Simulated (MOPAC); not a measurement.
# PM6 run of GeH3SCl (SMILES [SH][GeH2][Cl])

What is the adiabatic ionisation energy of GeH3SCl at PM6? 

Program for the calculation: MOPAC 23.2.5.

6 further runs of the same task are left out: 6 set aside as unsound or not needed.

### Step 1. The molecule

GeH3SCl has 6 atoms, charge 0, and is taken as a singlet. SMILES: `[SH][GeH2][Cl]`. All atoms were displaced at random from a relaxed shape. The run starts from this shape.

Bond lengths: S1–Ge2 2.208 Å, Ge2–Cl3 2.145 Å, S1–H4 1.333 Å, Ge2–H5 1.519 Å, Ge2–H6 1.514 Å. Angles: S1–Ge2–Cl3 110.4°, S1–Ge2–H5 110.2°, S1–Ge2–H6 106.3°, Cl3–Ge2–H5 105.3°, Cl3–Ge2–H6 108.0°, Ge2–S1–H4 94.5°, H5–Ge2–H6 116.6°.

### Step 2. A geometry optimisation at PM6

Contents of clgeh3s.mop:

```
PM6 CYCLES=300 GNORM=0.05 BONDS DISP GRADIENTS AUX(PRECISION=9) THREADS=1
job ClGeH3S

S     -1.164417 +1    -1.315278 +1    -0.078248 +1
Ge     0.450796 +1     0.144499 +1     0.290685 +1
Cl    -0.342619 +1     2.136294 +1     0.351981 +1
H     -1.324073 +1    -0.973464 +1    -1.357189 +1
H      1.436241 +1     0.141059 +1    -0.864736 +1
H      1.011547 +1    -0.178270 +1     1.659664 +1
```

Started as:

```sh
$ mopac clgeh3s.mop
```

clgeh3s.out (excerpt; [...] marks lines left out):

```text
MOPAC v23.2.5
PM6 CALCULATION RESULTS
[...]
 *  GNORM      - EXIT WHEN GRADIENT NORM DROPS BELOW 0.050
[...]
           Empirical Formula: H3 S Ge Cl  =     6 atoms
      MOLECULAR POINT GROUP   :   C1
[...]
 CYCLE:     1 TIME:   0.008 TIME LEFT:  2.00D  GRAD.:    28.608 HEAT: -28.33780
[...]
 CYCLE:    31 TIME:   0.000 TIME LEFT:  2.00D  GRAD.:     0.049 HEAT: -29.70269
[...]
     SCF FIELD WAS ACHIEVED
[...]
                              SUM =        -29.70269 KCAL/MOL = FINAL HEAT OF FORMATION
          TOTAL ENERGY            =       -551.14956 EV
          ELECTRONIC ENERGY       =      -1268.08661 EV
          CORE-CORE REPULSION     =        716.93705 EV
          COSMO AREA              =        122.08 SQUARE ANGSTROMS
          COSMO VOLUME            =        112.51 CUBIC ANGSTROMS
          GRADIENT NORM           =          0.04909          =       0.02004 PER ATOM
          IONIZATION POTENTIAL    =          9.642551 EV
          HOMO LUMO ENERGIES (EV) =         -9.643 -1.088
          NO. OF FILLED LEVELS    =         10
          MOLECULAR WEIGHT        =        143.1267         POINT GROUP:  C1
[...]
                             CARTESIAN COORDINATES
   1    S       -1.150058864    -1.334853050    -0.101175411
   2   Ge        0.476437432     0.134570713     0.300284361
   3   Cl       -0.348227114     2.155626004     0.344708466
   4    H       -1.560924005    -0.965494797    -1.337672435
   5    H        1.464232015     0.170663166    -0.838769580
   6    H        0.955082639    -0.135840454     1.705157020
           Empirical Formula: H3 S Ge Cl  =     6 atoms
      MOLECULAR POINT GROUP   :   C1
[...]
              NET ATOMIC CHARGES AND DIPOLE CONTRIBUTIONS
  ATOM NO.   TYPE          CHARGE      No. of ELECS.   s-Pop       p-Pop       d-Pop
    1          S          -0.420614        6.4206     1.93138     4.38013     0.10910
    2         Ge           0.372783        3.6272     1.20352     2.42370
    3         Cl          -0.307026        7.3070     1.99693     5.30710     0.00300
    4          H           0.216398        0.7836     0.78360
    5          H           0.062914        0.9371     0.93709
    6          H           0.075545        0.9245     0.92446
 DIPOLE           X         Y         Z       TOTAL
 POINT-CHG.     2.857    -1.242    -0.791     3.214
 HYBRID        -0.626     0.186     0.149     0.670
 SUM            2.231    -1.057    -0.643     2.550
[...]
 * JOB ENDED NORMALLY *
[...]
```

Run time: 0.12 s. Hardware: 1 thread of Arm Neoverse V2, shared host.

Steps, from the record of the run:

| step | energy from the first frame kept (eV) | largest force (eV/Å) |
| --- | --- | --- |
| 0 | 0.0000 | 0.8025 |
| 2 | -0.0300 | 0.3090 |
| 4 | -0.0481 | 0.1943 |
| 6 | -0.0517 | 0.0676 |
| 8 | -0.0548 | 0.1596 |
| 10 | -0.0560 | 0.0599 |
| 12 | -0.0571 | 0.0392 |
| 14 | -0.0574 | 0.0153 |
| 16 | -0.0575 | 0.0154 |
| 18 | -0.0578 | 0.0312 |
| 20 | -0.0587 | 0.0282 |
| 22 | -0.0589 | 0.0209 |
| 24 | -0.0591 | 0.0291 |
| 26 | -0.0592 | 0.0128 |
| 28 | -0.0592 | 0.0054 |
| 30 | -0.0592 | 0.0013 |

After the run. Bond lengths: S1–Ge2 2.228 Å, Ge2–Cl3 2.183 Å, S1–H4 1.354 Å, Ge2–H5 1.508 Å, Ge2–H6 1.509 Å. Angles: S1–Ge2–Cl3 109.8°, S1–Ge2–H5 111.0°, S1–Ge2–H6 106.3°, Cl3–Ge2–H5 103.9°, Cl3–Ge2–H6 105.5°, Ge2–S1–H4 101.9°, H5–Ge2–H6 120.0°.

### Step 3. The doublet cation: a structure relaxation at PM6

Contents of mol.mop:

```
CYCLES=300 UHF GNORM=0.05 DISP DOUBLET CHARGE=1 PM6 AUX(PRECISION=9) THREADS=1
ClGeH3S charge 1

S     -1.150059 +1    -1.334853 +1    -0.101175 +1
Ge     0.476437 +1     0.134571 +1     0.300284 +1
Cl    -0.348227 +1     2.155626 +1     0.344708 +1
H     -1.560924 +1    -0.965495 +1    -1.337672 +1
H      1.464232 +1     0.170663 +1    -0.838770 +1
H      0.955083 +1    -0.135840 +1     1.705157 +1
```

Started as:

```sh
$ mopac mol.mop
```

mol.out (excerpt; [...] marks lines left out):

```text
MOPAC v23.2.5
PM6 CALCULATION RESULTS
[...]
 *  GNORM      - EXIT WHEN GRADIENT NORM DROPS BELOW 0.050
[...]
           Empirical Formula: H3 S Ge Cl  =     6 atoms
      MOLECULAR POINT GROUP   :   C1
[...]
 CYCLE:     1 TIME:   0.008 TIME LEFT:  2.00D  GRAD.:    50.841 HEAT:  183.6581
[...]
 CYCLE:    59 TIME:   0.008 TIME LEFT:  2.00D  GRAD.:     0.042 HEAT:  179.2110
[...]
     SCF FIELD WAS ACHIEVED
[...]
                              SUM =        179.21096 KCAL/MOL = FINAL HEAT OF FORMATION
          TOTAL ENERGY            =       -542.09020 EV
          ELECTRONIC ENERGY       =      -1261.41274 EV
          CORE-CORE REPULSION     =        719.32254 EV
          COSMO AREA              =        122.87 SQUARE ANGSTROMS
          COSMO VOLUME            =        113.89 CUBIC ANGSTROMS
          GRADIENT NORM           =          0.04211          =       0.01719 PER ATOM
          IONIZATION POTENTIAL    =         15.308788 EV
          ALPHA SOMO LUMO (EV)    =        -15.483 -6.735
          BETA  SOMO LUMO (EV)    =        -15.309 -8.431
          NO. OF ALPHA ELECTRONS  =         10
          NO. OF BETA  ELECTRONS  =          9
          MOLECULAR WEIGHT        =        143.1267         POINT GROUP:  Cs
[...]
              NET ATOMIC CHARGES AND DIPOLE CONTRIBUTIONS
  ATOM NO.   TYPE          CHARGE      No. of ELECS.   s-Pop       p-Pop       d-Pop
    1          S           0.218084        5.7819     1.91387     3.71158     0.15647
    2         Ge           0.529322        3.4707     1.22577     2.24491
    3         Cl          -0.157542        7.1575     1.99757     5.15628     0.00369
    4          H           0.221607        0.7784     0.77839
    5          H           0.094263        0.9057     0.90574
    6          H           0.094266        0.9057     0.90573
 DIPOLE           X         Y         Z       TOTAL
 POINT-CHG.    -0.408    -4.692    -0.545     4.741
 HYBRID        -0.704    -0.147    -0.230     0.755
 SUM           -1.112    -4.839    -0.776     5.025
[...]
                    (S**2)  =    0.760749
[...]
 * JOB ENDED NORMALLY *
[...]
```

Run time: 0.26 s. Hardware: 1 thread of Arm Neoverse V2, shared host.

Steps, from the record of the run:

```csv
step,energy from the first frame kept (eV),largest force (eV/Å)
0,0.0000,1.8356
3,-0.1220,0.3332
6,-0.1506,0.2247
9,-0.1529,0.0436
12,-0.1546,0.0509
15,-0.1566,0.1229
18,-0.1626,0.2076
21,-0.1677,0.0624
24,-0.1737,0.1272
27,-0.1791,0.0461
30,-0.1800,0.0358
33,-0.1876,0.2282
36,-0.1895,0.0362
39,-0.1915,0.0634
42,-0.1921,0.0416
45,-0.1927,0.0441
48,-0.1928,0.0107
51,-0.1928,0.0056
54,-0.1928,0.0040
57,-0.1928,0.0019
58,-0.1928,0.0012
```

After the run. Bond lengths: S1–Ge2 2.358 Å, Ge2–Cl3 2.114 Å, S1–H4 1.351 Å, Ge2–H5 1.507 Å, Ge2–H6 1.507 Å. Angles: S1–Ge2–Cl3 104.7°, S1–Ge2–H5 101.0°, S1–Ge2–H6 101.0°, Cl3–Ge2–H5 111.1°, Cl3–Ge2–H6 111.1°, Ge2–S1–H4 105.1°, H5–Ge2–H6 124.8°.

### Step 4. What came out

At PM6:

| quantity | value |
| --- | --- |
| run 1, PM6: total energy at the end | -20.25437 Eh |
| run 1, PM6: dipole moment | 2.55 D |
| run 1, PM6: HOMO energy | -9.64 eV |
| run 1, PM6: LUMO energy | -1.09 eV |
| run 1, PM6: HOMO–LUMO gap | 8.55 eV |
| run 1, PM6: heat of formation | -29.7 kcal/mol |
| doublet cation: total energy at the end | -19.92145 Eh |
| doublet cation: HOMO energy (over α and β) | -15.31 eV |
| doublet cation: LUMO energy (over α and β) | -8.43 eV |
| doublet cation: heat of formation | 179.2 kcal/mol |
| doublet cation: ⟨S²⟩ | 0.761 |
| adiabatic ionisation energy (to the doublet cation, no zero-point term) | 9.059 eV |

The adiabatic ionisation energy (to the doublet cation, no zero-point term) is 9.06 eV (874 kJ/mol). The optimisation (run 1, PM6) took 30 steps and changed the energy by -0.059 eV. The optimisation (doublet cation) took 58 steps and changed the energy by -0.193 eV.
